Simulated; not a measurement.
# In2PN: vibrational, elastic and dielectric response

Aim: for In2PN, compute its response, compute the phonons at Γ and, if it has a gap, its response to an electric field, read the electric field gradients at the nuclei and compute the elastic constants.

Computed with an electronic-structure code (DFT PBEsol, scalar-relativistic, plane waves, PAW, unless a step's input says otherwise).

4 further runs of the same task are left out: 4 set aside as unsound or not needed.

## Step 1: The structure to begin with

It takes space group P3m1 (No. 156, trigonal). The conventional cell has a = 3.816 Å, b = 3.816 Å, c = 6.384 Å, α = 90.00°, β = 90.00°, γ = 120.00°. In (site symmetry 3m) is surrounded by 1 N at 2.16 Å and 3 P at 2.46 Å. In (site symmetry 3m) has 3 N at 2.28 Å and 1 P at 2.55 Å in its first shell of neighbours. Around P (site symmetry 3m) lie 4 In at 2.46 to 2.55 Å. N (site symmetry 3m) is surrounded by 4 In at 2.16 to 2.28 Å.

Coordinates:

```
In P N
1.0
     3.81570    0.00000    0.00000
    -1.90785    3.30449    0.00000
     0.00000    0.00000    6.38436
In P N
2 1 1
Cartesian
  0.0000 0.0000 3.4382
  1.9079 1.1015 -0.2093
  1.9079 1.1015 2.3436
  0.0000 0.0000 5.6001
```

The cell was made up by rule, so the compound may not exist in this form.

It is the result of an earlier relaxation at this level (volume 20.13 Å³/atom; gap on the mesh: none (metal)).

The cell was built by a swap of P by N on half of its sites in InP; it need not be the stable form of this composition.

## Step 2: Zone-centre modes

Contents of input.yaml:

```yaml
crystal:
  lattice:
    - [3.8157016689, 0.0, 0.0]
    - [-1.9078508344, 3.3044945785, 0.0]
    - [0.0, 0.0, 6.3843621357]
  atoms:
    - { symbol: In, position: [0.0, 0.0, 0.5385422333] }
    - { symbol: In, position: [0.6666666667, 0.3333333333, -0.0327889701] }
    - { symbol: P, position: [0.6666666667, 0.3333333333, 0.3670871877] }
    - { symbol: "N", position: [0.0, 0.0, 0.8771615489] }
basis:
  ecutwfc: 420
kpoints:
  mp_grid: { grid: [12, 12, 8] }
hamiltonian:
  xc: pbesol
scf:
  occupations: { method: fermi_dirac, width: 0.15 }
output:
  eigenvalues: true
phonons:
  method: dfpt
  eigenvectors: true
```

Command:

```
dft run input.yaml --threads 2 --pin off --max-ram 6144MiB --backend cpu --events-out ev --progress --plain --runs-dir out
```

Log, shortened:

```text
Warning: RAYON_NUM_THREADS=2 ignored (pool sized by the plan → 2); use --threads N
band count auto-derived: 23 (N_el = 36.0; filled up to band 18; 22 by the electrons, moments and atoms)
[...]
Pseudopotentials: kind: paw
Pseudopotential: In, paw, valence charge 13, recommended cutoff 420 eV (normal), In.paw
Pseudopotential: P, paw, valence charge 5, recommended cutoff 420 eV (normal), P.paw
Pseudopotential: N, paw, valence charge 5, recommended cutoff 420 eV (normal), N.paw
Functional definition: PBEsol
[...]
Crystal: 4 atoms, lattice volume = 80.500 Å³
Basis set: ecut = 420 eV, 1581 PW (Γ), exchange–correlation on 54×54×90 points (8 copies of the dense FFT grid, shifted against one another)
Bands: 23, of which v1, the nominal top of the filled ones, is band 18 counted from 1 (17 counted from 0)
Symmetry: 6 space group operations
k-points: 320 of 1152 (irreducible under 2 space group operations, time reversal used)
[...]
SCF iter   1: F=—  HF=-12169.078031 eV  |F-HF|=—  |Δ(HF+E_count)|=         —  Δρ=1.16e-2  dr2=1.43e-1  ethr=1.77e-3  ⟨swp⟩=6.5  Hψ=36937  notcnv=0
[...]
SCF iter  10: F=-12169.045721 eV  HF=-12169.045721 eV  |F-HF|=5.46e-12  |Δ(HF+E_count)|=  2.07e-10  Δρ=4.94e-8  dr2=1.67e-12  ethr=1.00e-12  ⟨swp⟩=8.6  Hψ=41286  notcnv=0
[...]
SCF converged after 10 iterations
Free energy (F): -12169.045721 eV
[...]
E sigma→0 (E₀):  -12169.028163 eV
Entropy (-TS):   -0.035116 eV (-8.779 meV/atom)
Fermi energy:    8.576190 eV
[...]
--- Band table (eV; the first three rows and the last of 320) ---
  k-point 0: bands = ["-6.8653", "-5.9721", "-5.9721", "-5.9452", "-5.8393", "-5.8393", "-5.7912", "-5.7912", "-5.5664", "-5.5664", "-5.0993", "-2.5155", "2.0371", "6.5924", "6.5924", "6.9385", "7.5795", "8.6897", "8.6897", "11.2634", "13.7528", "13.7528", "14.1106"]
[...]
--- Phonons (Γ-DFPT): 8 representative perturbations + reference, on 320 of 1152 k-points (Σ response iterations 25) ---
  k mesh reduced under 2 symmetry operations, with k and −k counted as one. Each operation leaves every solved perturbation unchanged. A smaller set is not used because it would not reduce the number of displacements times k-points to solve
  ASR residual: 1.565e-4 → 0.000e0 eV/Å²; symmetrization residual: 1.660e-5 eV/Å²
  ASR residual per site (eV/Å²): 3.07e-5 2.64e-5 1.88e-5 1.57e-4
  Γ frequencies (cm⁻¹): 0.00 0.00 0.00 59.06 59.06 173.56 313.69 313.69 331.42 351.12 351.12 487.31
  non-analytic LO–TO correction: not included (Born effective charges unavailable; polar crystals: no LO–TO splitting at Γ)
```

It took 5.1 min on 2 threads of Arm Neoverse V1, shared host; peak memory 2.3 GiB.

The optical modes at Γ, the three translations left out (i: imaginary):

| cm⁻¹ | modes |
| --- | --- |
| 59 | 2 |
| 174 | 1 |
| 314 | 2 |
| 331 | 1 |
| 351 | 2 |
| 487 | 1 |

Displacements in the lowest optical mode (59 cm⁻¹), eigenvector over the root of the mass, scaled so that the longest move is 1. It is one member of a degenerate level, so its direction within the level is arbitrary.

| atom | x | y | z |
| --- | --- | --- | --- |
| In1 | 0.87 | -0.04 | 0.00 |
| In2 | -1.00 | 0.05 | 0.00 |
| P3 | 0.84 | -0.04 | 0.00 |
| N4 | -0.79 | 0.04 | 0.00 |

Displacements in the highest mode (487 cm⁻¹), eigenvector over the root of the mass, scaled so that the longest move is 1.

| atom | x | y | z |
| --- | --- | --- | --- |
| In1 | 0.00 | 0.00 | -0.08 |
| In2 | 0.00 | 0.00 | -0.01 |
| P3 | 0.00 | 0.00 | -0.14 |
| N4 | 0.00 | 0.00 | 1.00 |

## Step 3: Electric field gradients at the nuclei

input.yaml: that of step 2 with these lines changed.

```diff
@@ -19,5 +19,11 @@
 output:
+  forces: true
+  stress: true
   eigenvalues: true
-phonons:
-  method: dfpt
-  eigenvectors: true
+  efg: {}
+checkpoint:
+  read: start.run
+  write: ck
+  compress: false
+  write_wavefunctions: false
+  write_every: 100000
```

Command:

```
dft run input.yaml --threads 2 --pin off --max-ram 6144MiB --backend cpu --events-out ev --progress --plain --runs-dir out
```

Log, shortened:

```text
Warning: RAYON_NUM_THREADS=2 ignored (pool sized by the plan → 2); use --threads N
band count auto-derived: 23 (N_el = 36.0; filled up to band 18; 22 by the electrons, moments and atoms)
In: output.efg is read without spin–orbit coupling, which moves field gradients at and beside such atoms by some per cent and up to a factor of two; PAW files take it under magnetization.noncollinear and magnetization.spin_orbit
[...]
[... 5 set-up lines as earlier in the session ...]
[...]
Crystal: 4 atoms, lattice volume = 80.500 Å³
[...]
  atom   4  N      0.00000000     0.00000000    -0.00041932
[...]
--- Stress (GPa, compression-positive) ---
       -0.001606      -0.000000       0.000000
       -0.000000      -0.001606      -0.000000
        0.000000      -0.000000       0.004193
  P = ⅓ Tr σ = 0.0003 GPa (0.003 kbar)
--- PAW observables at the nuclei: V_zz in 10²¹ V/m², potentials from the cell's mean, atoms counted from 1 ---
  atom   1  In V_zz =    -2.989634   η = 0.0000   by run symmetry: allowed
            electrostatic potential = -7938.289237 V   contact ρ = none
  atom   2  In V_zz =    +1.195241   η = 0.0000   by run symmetry: allowed
            electrostatic potential = -7937.863548 V   contact ρ = none
  atom   3  P  V_zz =    +3.455402   η = 0.0000   by run symmetry: allowed
            electrostatic potential = -1497.085535 V   contact ρ = none
  atom   4  N  V_zz =    -1.362206   η = 0.0000   by run symmetry: allowed
            electrostatic potential = -515.694001 V   contact ρ = none
--- Band table (eV; the first three rows and the last of 131) ---
[... band rows left out ...]
[...]
```

It took 10 s on 2 threads of Arm Neoverse V1, shared host; peak memory 0.49 GiB.

One row a distinct site:

| atom | V_zz (10²¹ V/m²) | η |
| --- | --- | --- |
| In1 | -2.99 | 0.00 |
| In2 | 1.20 | 0.00 |
| P3 | 3.46 | 0.00 |
| N4 | -1.36 | 0.00 |

(Continued in part 2 of 2.)
